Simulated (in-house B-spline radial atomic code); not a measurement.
# Md²⁹⁺: excited configurations in jj coupling

Wanted: excitation energies of Md²⁹⁺ as differences of total energies (ΔSCF).

The numbers are computed with in-house B-spline radial atomic code version 1 (Dirac-Hartree-Fock, average of configuration, Fermi nucleus, basis-set limit), except any that are marked as measured or tabulated.

## (1) What is computed

| Item | Value |
| --- | --- |
| element | mendelevium (Z = 101) |
| charge | +29 |
| electrons | 72 |
| configuration | 1s2 2s2 2p6 3s2 3p6 3d10 4s2 4p6 4d10 4f14 5s2 5p6 5d-4 |
| Hamiltonian | Dirac-Coulomb |
| nucleus | Fermi, rms radius 5.892 fm |

In configurations, a minus sign after the shell means j = l − 1/2 and a plus sign j = l + 1/2; the count of electrons follows.

Settings, as recorded:

```ini
Z = 101
electrons = 72.0
configuration = 1s2 2s2 2p6 3s2 3p6 3d10 4s2 4p6 4d10 4f14 5s2 5p6 5d-4
hamiltonian = dirac
method = hf
spin_polarised = False
nucleus = fermi
rms_radius = 5.892056891708521
mass_number = 258
atomic_mass = 258.098433634
speed_of_light = 137.035999084
```

This reference run was done before. Its total energy is -35450.134403 hartree, and its levels are (the highest eight at most):

| orbital | occupation | energy (eV) | <r> (bohr) |
| --- | --- | --- | --- |
| 4d3/2 | 4 | -1933.50 | 0.2996 |
| 4d5/2 | 6 | -1856.61 | 0.3108 |
| 4f5/2 | 6 | -1440.53 | 0.2914 |
| 4f7/2 | 8 | -1418.76 | 0.2961 |
| 5s1/2 | 2 | -1236.58 | 0.5356 |
| 5p1/2 | 2 | -1150.47 | 0.5461 |
| 5p3/2 | 4 | -1016.36 | 0.6047 |
| 5d3/2 | 4 | -886.10 | 0.6295 |

## (2) 1s2 2s2 2p6 3s2 3p6 3d10 4s2 4p6 4d10 4f-6 4f+7 5s2 5p6 5d-1 5d+3 6g-1

The settings differ from step 1 so:

```diff
@@ -2,3 +2,3 @@
 electrons = 72.0
-configuration = 1s2 2s2 2p6 3s2 3p6 3d10 4s2 4p6 4d10 4f14 5s2 5p6 5d-4
+configuration = 1s2 2s2 2p6 3s2 3p6 3d10 4s2 4p6 4d10 4f-6 4f+7 5s2 5p6 5d-1 5d+3 6g-1
 hamiltonian = dirac
```

From the run's result record (rounded, not every field):

```text
status: converged
scf [iteration, energy, orbital gradient]:
  - [1, -35214.68561, 6.33]
  - [2, -35381.6952483, 2.46]
  - [3, -35406.6070147, 0.816]
  - [4, -35409.2921286, 0.262]
  - [5, -35409.5514729, 0.0912]
  - [6, -35409.5950818, 0.0031]
  - [7, -35409.5950982, 0.000309]
  - [8, -35409.5950984, 1.45e-05]
  - [9, -35409.5950984, 2.42e-07]
energy [hartree]: {"total": -35409.5950984, "kinetic": 45981.3715384, "nuclear": -91515.8269305, "coulomb": 10639.2660276, "exact_exchange": -514.405733947}
breit [hartree]: {"gaunt": 59.22365, "retardation": -6.152519, "frequency_dependence": -1.585526}
qed [hartree]: {"self_energy": 51.5715, "uehling": -15.02398, "wichmann_kroll": 0.8805307}
recoil [hartree]: 0.04080134
total_with_corrections [hartree]: -35320.6406544
orbitals [hartree, bohr; first row names the columns]:
  - ["name", "occ", "eps", "<r>"]
  - ["1s1/2", 2.0, -5422.5435, 0.011811]
  - ["2s1/2", 2.0, -1084.448, 0.048639]
  - ["2p1/2", 2.0, -1049.5141, 0.03883]
  - ["2p3/2", 4.0, -823.01418, 0.050328]
  - ["3s1/2", 2.0, -308.86159, 0.12713]
  - ["3p1/2", 2.0, -292.88953, 0.11879]
  - ["3p3/2", 4.0, -238.81596, 0.13915]
  - ["3d3/2", 4.0, -214.27361, 0.11953]
  - ["3d5/2", 6.0, -203.98904, 0.12531]
  - ["4s1/2", 2.0, -106.95469, 0.27248]
  - ["4p1/2", 2.0, -99.493162, 0.26925]
  - ["4p3/2", 4.0, -84.271194, 0.30567]
  - ["4d3/2", 4.0, -72.579474, 0.29866]
  - ["4d5/2", 6.0, -69.778035, 0.30905]
  - ["4f5/2", 6.0, -54.60124, 0.28875]
  - ["4f7/2", 7.0, -53.797642, 0.29363]
  - ["5s1/2", 2.0, -46.407665, 0.53115]
  - ["5p1/2", 2.0, -42.890572, 0.53987]
  - ["5p3/2", 4.0, -38.355663, 0.59851]
  - ["5d3/2", 1.0, -33.321985, 0.62078]
  - ["5d5/2", 3.0, -32.527763, 0.63746]
  - ["6g7/2", 1.0, -13.790238, 1.274]
sum_r [bohr^k]: {"-1": 906.4201, "1": 20.16456, "2": 9.993004}
energy_minus_base [hartree]: 40.5393044
energy_minus_base_with_corrections [hartree]: 40.5126024
```

Wall time 0.75 s (1 thread, shared host).

energy_minus_base is the energy less that of the reference run.

## (3) 1s2 2s2 2p6 3s2 3p6 3d10 4s2 4p6 4d10 4f14 5s2 5p6 5d+4

The settings differ from step 2 so:

```diff
@@ -2,3 +2,3 @@
 electrons = 72.0
-configuration = 1s2 2s2 2p6 3s2 3p6 3d10 4s2 4p6 4d10 4f-6 4f+7 5s2 5p6 5d-1 5d+3 6g-1
+configuration = 1s2 2s2 2p6 3s2 3p6 3d10 4s2 4p6 4d10 4f14 5s2 5p6 5d+4
 hamiltonian = dirac
```

Results of the run:

```text
status: converged
scf [iteration, energy, orbital gradient]:
  - [1, -35254.7017394, 6.39]
  - [2, -35417.834359, 2.58]
  - [3, -35444.0413059, 0.839]
  - [4, -35446.7763778, 0.265]
  - [5, -35447.0299953, 0.0947]
  - [6, -35447.0748565, 0.00321]
  - [7, -35447.0748738, 0.000312]
  - [8, -35447.074874, 1.69e-05]
  - [9, -35447.074874, 2.95e-07]
energy [hartree]: {"total": -35447.074874, "kinetic": 46012.596222, "nuclear": -91692.9899144, "coulomb": 10753.8133186, "exact_exchange": -520.494500176}
breit [hartree]: {"gaunt": 59.21759, "retardation": -6.152836, "frequency_dependence": -1.584951}
qed [hartree]: {"self_energy": 51.56392, "uehling": -15.02186, "wichmann_kroll": 0.880406}
recoil [hartree]: 0.04078381
total_with_corrections [hartree]: -35358.131828
orbitals [hartree, bohr; first row names the columns]:
  - ["name", "occ", "eps", "<r>"]
  - ["1s1/2", 2.0, -5420.7561, 0.011811]
  - ["2s1/2", 2.0, -1082.5738, 0.048637]
  - ["2p1/2", 2.0, -1047.6437, 0.038828]
  - ["2p3/2", 4.0, -821.14737, 0.050326]
  - ["3s1/2", 2.0, -306.93396, 0.12715]
  - ["3p1/2", 2.0, -290.93826, 0.11881]
  - ["3p3/2", 4.0, -236.92911, 0.13921]
  - ["3d3/2", 4.0, -212.30168, 0.11956]
  - ["3d5/2", 6.0, -202.12431, 0.12538]
  - ["4s1/2", 2.0, -105.39426, 0.27318]
  - ["4p1/2", 2.0, -97.876769, 0.27008]
  - ["4p3/2", 4.0, -82.851887, 0.3068]
  - ["4d3/2", 4.0, -71.037179, 0.30022]
  - ["4d5/2", 6.0, -68.433421, 0.31056]
  - ["4f5/2", 6.0, -53.007899, 0.29111]
  - ["4f7/2", 8.0, -52.289559, 0.29617]
  - ["5s1/2", 2.0, -45.512287, 0.53532]
  - ["5p1/2", 2.0, -41.897311, 0.54431]
  - ["5p3/2", 4.0, -37.648607, 0.60423]
  - ["5d5/2", 4.0, -31.832386, 0.64519]
sum_r [bohr^k]: {"-1": 908.1742, "1": 19.33004, "2": 8.398602}
energy_minus_base [hartree]: 3.05952881
energy_minus_base_with_corrections [hartree]: 3.02142878
```

Wall time 0.59 s (1 thread, shared host).

Radial density 4πr²n(r) and radial functions P(r) = rR(r):

| r (bohr) | 4πr²n | 5p3/2 | 5d5/2 |
| --- | --- | --- | --- |
| 0.00118 | 46.82 | 0.0066 | 0.0000 |
| 0.00176 | 71.93 | 0.0135 | 0.0001 |
| 0.00262 | 103.9 | 0.0270 | 0.0004 |
| 0.00390 | 137.8 | 0.0529 | 0.0014 |
| 0.00581 | 162.2 | 0.1003 | 0.0040 |
| 0.00865 | 164.1 | 0.1804 | 0.0117 |
| 0.0129 | 147.8 | 0.2997 | 0.0326 |
| 0.0191 | 148.7 | 0.4331 | 0.0833 |
| 0.0285 | 186.2 | 0.4967 | 0.1958 |
| 0.0424 | 194.3 | 0.3196 | 0.3915 |
| 0.0631 | 162.2 | -0.1908 | 0.6095 |
| 0.0939 | 193.8 | -0.6658 | 0.5858 |
| 0.140 | 158.6 | -0.2786 | -0.0103 |
| 0.208 | 133.6 | 0.7870 | -0.8150 |
| 0.309 | 124.4 | 0.5826 | -0.5606 |
| 0.460 | 49.97 | -1.1026 | 0.8997 |
| 0.685 | 24.93 | -1.4517 | 1.4660 |
| 1.02 | 2.493 | -0.4429 | 0.5952 |
| 1.52 | 0.01640 | -0.0278 | 0.0566 |
| 2.26 | 2.447e-06 | -0.0002 | 0.0008 |

On the record's full grid the radial density has clear maxima near r = 0.0071, 0.035, 0.094, 0.25 bohr.

## (4) Run with 1s2 2s2 2p6 3s2 3p6 3d10 4s2 4p6 4d10 4f14 5s2 5p6 5d-1 5d+3

The settings differ from step 3 so:

```diff
@@ -2,3 +2,3 @@
 electrons = 72.0
-configuration = 1s2 2s2 2p6 3s2 3p6 3d10 4s2 4p6 4d10 4f14 5s2 5p6 5d+4
+configuration = 1s2 2s2 2p6 3s2 3p6 3d10 4s2 4p6 4d10 4f14 5s2 5p6 5d-1 5d+3
 hamiltonian = dirac
```

Results of the run:

```text
status: converged
scf [iteration, energy, orbital gradient]:
  - [1, -35255.5489659, 6.22]
  - [2, -35417.7784813, 2.53]
  - [3, -35444.7374941, 0.818]
  - [4, -35447.5096193, 0.257]
  - [5, -35447.7590004, 0.0924]
  - [6, -35447.8050437, 0.00334]
  - [7, -35447.8050632, 0.000328]
  - [8, -35447.8050635, 1.59e-05]
  - [9, -35447.8050635, 2.81e-07]
energy [hartree]: {"total": -35447.8050635, "kinetic": 46014.8654755, "nuclear": -91698.1925992, "coulomb": 10755.1762226, "exact_exchange": -519.654162457}
breit [hartree]: {"gaunt": 59.22744, "retardation": -6.152806, "frequency_dependence": -1.584329}
qed [hartree]: {"self_energy": 51.56204, "uehling": -15.02179, "wichmann_kroll": 0.8804015}
recoil [hartree]: 0.040785
total_with_corrections [hartree]: -35358.8533169
orbitals [hartree, bohr; first row names the columns]:
  - ["name", "occ", "eps", "<r>"]
  - ["1s1/2", 2.0, -5420.7036, 0.011811]
  - ["2s1/2", 2.0, -1082.5292, 0.048637]
  - ["2p1/2", 2.0, -1047.6136, 0.038828]
  - ["2p3/2", 4.0, -821.09172, 0.050326]
  - ["3s1/2", 2.0, -306.8999, 0.12716]
  - ["3p1/2", 2.0, -290.90905, 0.11881]
  - ["3p3/2", 4.0, -236.89243, 0.13921]
  - ["3d3/2", 4.0, -212.28797, 0.11955]
  - ["3d5/2", 6.0, -202.07755, 0.12539]
  - ["4s1/2", 2.0, -105.36356, 0.27319]
  - ["4p1/2", 2.0, -97.86542, 0.27004]
  - ["4p3/2", 4.0, -82.816515, 0.30682]
  - ["4d3/2", 4.0, -71.042007, 0.30017]
  - ["4d5/2", 6.0, -68.382723, 0.31062]
  - ["4f5/2", 6.0, -52.990993, 0.29118]
  - ["4f7/2", 8.0, -52.252229, 0.29616]
  - ["5s1/2", 2.0, -45.495325, 0.53538]
  - ["5p1/2", 2.0, -41.993032, 0.54475]
  - ["5p3/2", 4.0, -37.57429, 0.60435]
  - ["5d3/2", 1.0, -32.565782, 0.62861]
  - ["5d5/2", 3.0, -31.808859, 0.64542]
sum_r [bohr^k]: {"-1": 908.2257, "1": 19.31631, "2": 8.378622}
energy_minus_base [hartree]: 2.32933929
energy_minus_base_with_corrections [hartree]: 2.2999399
```

Wall time 0.61 s (1 thread, shared host).

## (5) Energies above the reference

| net move | configuration | energy above the reference (eV) | with Breit, QED, recoil (eV) | largest <r> (bohr) |
| --- | --- | --- | --- | --- |
| 3×5d3/2 → 3×5d5/2 | 1s2 2s2 2p6 3s2 3p6 3d10 4s2 4p6 4d10 4f14 5s2 5p6 5d-1 5d+3 | 63.385 | 62.585 | 0.645 |
| 4×5d3/2 → 4×5d5/2 | 1s2 2s2 2p6 3s2 3p6 3d10 4s2 4p6 4d10 4f14 5s2 5p6 5d+4 | 83.254 | 82.217 | 0.645 |
| 4f7/2, 3×5d3/2 → 3×5d5/2, 6g7/2 | 1s2 2s2 2p6 3s2 3p6 3d10 4s2 4p6 4d10 4f-6 4f+7 5s2 5p6 5d-1 5d+3 6g-1 | 1103.13 | 1102.40 | 1.27 |

What this shows: The lowest of them is 3×5d3/2 → 3×5d5/2 at 63.385 eV and the highest 4f7/2, 3×5d3/2 → 3×5d5/2, 6g7/2 at 1103.13 eV. 1 of them lies more than 2 % above the ionisation threshold that Koopmans' theorem gives (886.10 eV), where such states can decay by emitting an electron. These are averages over configurations, without correlation, not spectroscopic levels.
